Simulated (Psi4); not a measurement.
# TPSS/cc-pV(D+d)Z (sweep point 2) run of [SiCl3]+ (SMILES Cl[Si+](Cl)Cl)

Aim: the vertical singlet–triplet gap of [SiCl3]+ at TPSS/cc-pV(D+d)Z (sweep point 2), from 2 runs. 

The calculation is run with Psi4 1.11.

1 further run of the same task is left out (set aside as unsound or not needed).

## Step 1: The structure to begin with

[SiCl3]+ has 4 atoms, charge +1, and is taken as a singlet. SMILES: `Cl[Si+](Cl)Cl`. The coordinates come from a PBE0-D4/def2-TZVP relaxation.

Bond lengths: Cl1–Si2 1.947 Å, Si2–Cl3 1.947 Å, Si2–Cl4 1.947 Å. Angles: Cl1–Si2–Cl3 120.0°, Cl1–Si2–Cl4 120.0°, Cl3–Si2–Cl4 120.0°.

## Step 2: A single-point energy at TPSS/cc-pV(D+d)Z (sweep point 2)

File job.py:

```python
import psi4

psi4.set_memory(1600000000)
psi4.set_num_threads(1)
psi4.core.set_output_file('cl3si.out', False)

molecule = psi4.geometry("""
1 1
Cl    -1.556000    -0.622300     0.990900
Si     0.000000    -0.000100    -0.000100
Cl     1.772000    -0.669600     0.449500
Cl    -0.216000     1.292000    -1.440300
symmetry c1
""")

options = {'basis': 'cc-pV(D+d)Z', 'reference': 'rks', 'puream': True, 'scf_type': 'pk', 'dft_radial_points': 99, 'dft_spherical_points': 590}
psi4.set_options(options)

energy_value, wavefunction = psi4.energy('tpss', return_wfn=True)
print('E =', round(energy_value, 9))
```

Run with:

```
$ python job.py
```

cl3si.out:

```text
[...]
  Running in c1 symmetry.
[...]
  Nuclear repulsion =  330.127150927455659
[...]
  Multiplicity = 1
[...]
  Nalpha       = 32
  Nbeta        = 32
[...]
    Number of basis functions: 92
[...]
   @RKS iter   1: -1669.97436952410135    5.99938e-01   2.61312e-03 ADIIS/DIIS
[...]
   @RKS iter   6: -1670.00273182791921   -1.61218e-07   8.01056e-07 DIIS
[...]
    Orbital Energies [Eh]
    ---------------------
    Doubly Occupied:
       1A   -101.260896     2A   -101.260894     3A   -101.260891
       4A    -66.062371     5A     -9.501288     6A     -9.501285
       7A     -9.501274     8A     -7.279317     9A     -7.279314
      10A     -7.279311    11A     -7.272476    12A     -7.272474
      13A     -7.272471    14A     -7.270533    15A     -7.270531
      16A     -7.270528    17A     -5.474623    18A     -3.853130
      19A     -3.848916    20A     -3.848915    21A     -1.060346
      22A     -1.023781    23A     -1.023778    24A     -0.726629
      25A     -0.636887    26A     -0.636884    27A     -0.588523
      28A     -0.555114    29A     -0.555113    30A     -0.545567
      31A     -0.545564    32A     -0.520648
[...]
  @RKS Final Energy: -1670.00273182791921
   => Energetics <=
    Nuclear Repulsion Energy =            330.1271509274556593
    One-Electron Energy =               -2949.9046681497811733
    Two-Electron Energy =                1055.3440442185033135
    DFT Exchange-Correlation Energy =    -105.5692588240970196
    Empirical Dispersion Energy =           0.0000000000000000
    VV10 Nonlocal Energy =                  0.0000000000000000
    Total Energy =                      -1670.0027318279192059
[...]
 Multipole Moments:
 ------------------------------------------------------------------------------------
     Multipole            Electronic (a.u.)      Nuclear  (a.u.)        Total (a.u.)
 ------------------------------------------------------------------------------------
 L = 1.  Multiply by 2.5417464519 to convert [e a0] to [Debye]
 Dipole X            :          0.0000094            0.0000000            0.0000094
 Dipole Y            :         -0.0000603           -0.0000794           -0.0001397
 Dipole Z            :         -0.0000747           -0.0000794           -0.0001541
 Magnitude           :                                                    0.0002082
[...]
```

Standard output:

```text
E = -1670.002731828
```

Wall time 47 s (1 thread of AMD EPYC 7R43 (Zen 3), shared host); peak memory 0.99 GiB.

## Step 3: The triplet at the same level

File job.py:

```python
import psi4

psi4.set_memory(1600000000)
psi4.set_num_threads(1)
psi4.core.set_output_file('output.dat', False)

molecule = psi4.geometry("""
1 3
Cl    -1.556000    -0.622300     0.990900
Si     0.000000    -0.000100    -0.000100
Cl     1.772000    -0.669600     0.449500
Cl    -0.216000     1.292000    -1.440300
symmetry c1
""")

options = {'basis': 'cc-pV(D+d)Z', 'reference': 'uks', 'puream': True, 'scf_type': 'pk', 'dft_radial_points': 99, 'dft_spherical_points': 590, 'maxiter': 100}
psi4.set_options(options)

E, wfn = psi4.energy("tpss", return_wfn=True)
print(f'total energy {E:.8f} hartree = {E * 27.211386:.5f} eV')
```

Run with:

```
$ python job.py
```

output.dat:

```text
[...]
  Running in c1 symmetry.
[...]
  Nuclear repulsion =  330.127150927455659
[...]
  Multiplicity = 3
[...]
  Nalpha       = 33
  Nbeta        = 31
[...]
    Number of basis functions: 92
[...]
   @UKS iter   1: -1669.79399510493454    7.80312e-01   2.35085e-03 ADIIS/DIIS
[...]
   @UKS iter  11: -1669.81932112510390   -8.73054e-08   2.19153e-07 DIIS
[...]
   @S^2 Observed:                2.005586426E+00
[...]
    Orbital Energies [Eh]
    ---------------------
    Alpha Occupied:
       1A   -101.281345     2A   -101.281343     3A   -101.281342
       4A    -65.989187     5A     -9.520462     6A     -9.520461
       7A     -9.520450     8A     -7.297253     9A     -7.297251
      10A     -7.297250    11A     -7.296352    12A     -7.296350
      13A     -7.296347    14A     -7.288215    15A     -7.288213
      16A     -7.288212    17A     -5.413314    18A     -3.789561
      19A     -3.789561    20A     -3.787552    21A     -1.072534
      22A     -1.040580    23A     -1.040579    24A     -0.730605
      25A     -0.644129    26A     -0.644128    27A     -0.592739
      28A     -0.582975    29A     -0.582971    30A     -0.555897
      31A     -0.553394    32A     -0.553394    33A     -0.339619
[...]
  @UKS Final Energy: -1669.81932112510390
   => Energetics <=
    Nuclear Repulsion Energy =            330.1271509274556593
    One-Electron Energy =               -2949.7028698168478513
    Two-Electron Energy =                1055.3141173186845663
    DFT Exchange-Correlation Energy =    -105.5577195543963285
    Empirical Dispersion Energy =           0.0000000000000000
    VV10 Nonlocal Energy =                  0.0000000000000000
    Total Energy =                      -1669.8193211251038974
[...]
 Multipole Moments:
 ------------------------------------------------------------------------------------
     Multipole            Electronic (a.u.)      Nuclear  (a.u.)        Total (a.u.)
 ------------------------------------------------------------------------------------
 L = 1.  Multiply by 2.5417464519 to convert [e a0] to [Debye]
 Dipole X            :          0.0000944            0.0000000            0.0000944
 Dipole Y            :          0.0007273           -0.0000794            0.0006479
 Dipole Z            :          0.0006512           -0.0000794            0.0005718
 Magnitude           :                                                    0.0008693
[...]
```

The script printed:

```text
total energy -1669.81932113 hartree = -45438.09810 eV
```

It took 97 s on 1 thread of AMD EPYC 7R43 (Zen 3), shared host; peak memory 0.99 GiB.

## Step 4: Summary of results

Level: TPSS/cc-pV(D+d)Z (sweep point 2).

```
                                        quantity           value
                           singlet: total energy  -1670.00273 Eh
                            singlet: HOMO energy       -14.17 eV
                            singlet: LUMO energy        -9.10 eV
                          singlet: HOMO–LUMO gap         5.07 eV
                           triplet: total energy  -1669.81932 Eh
     triplet: HOMO energy (highest over α and β)        -9.24 eV
                                   triplet: ⟨S²⟩           2.006
vertical energy of the triplet above the singlet        4.991 eV
```

In words: At this shape the triplet lies 4.99 eV (482 kJ/mol) above the singlet.
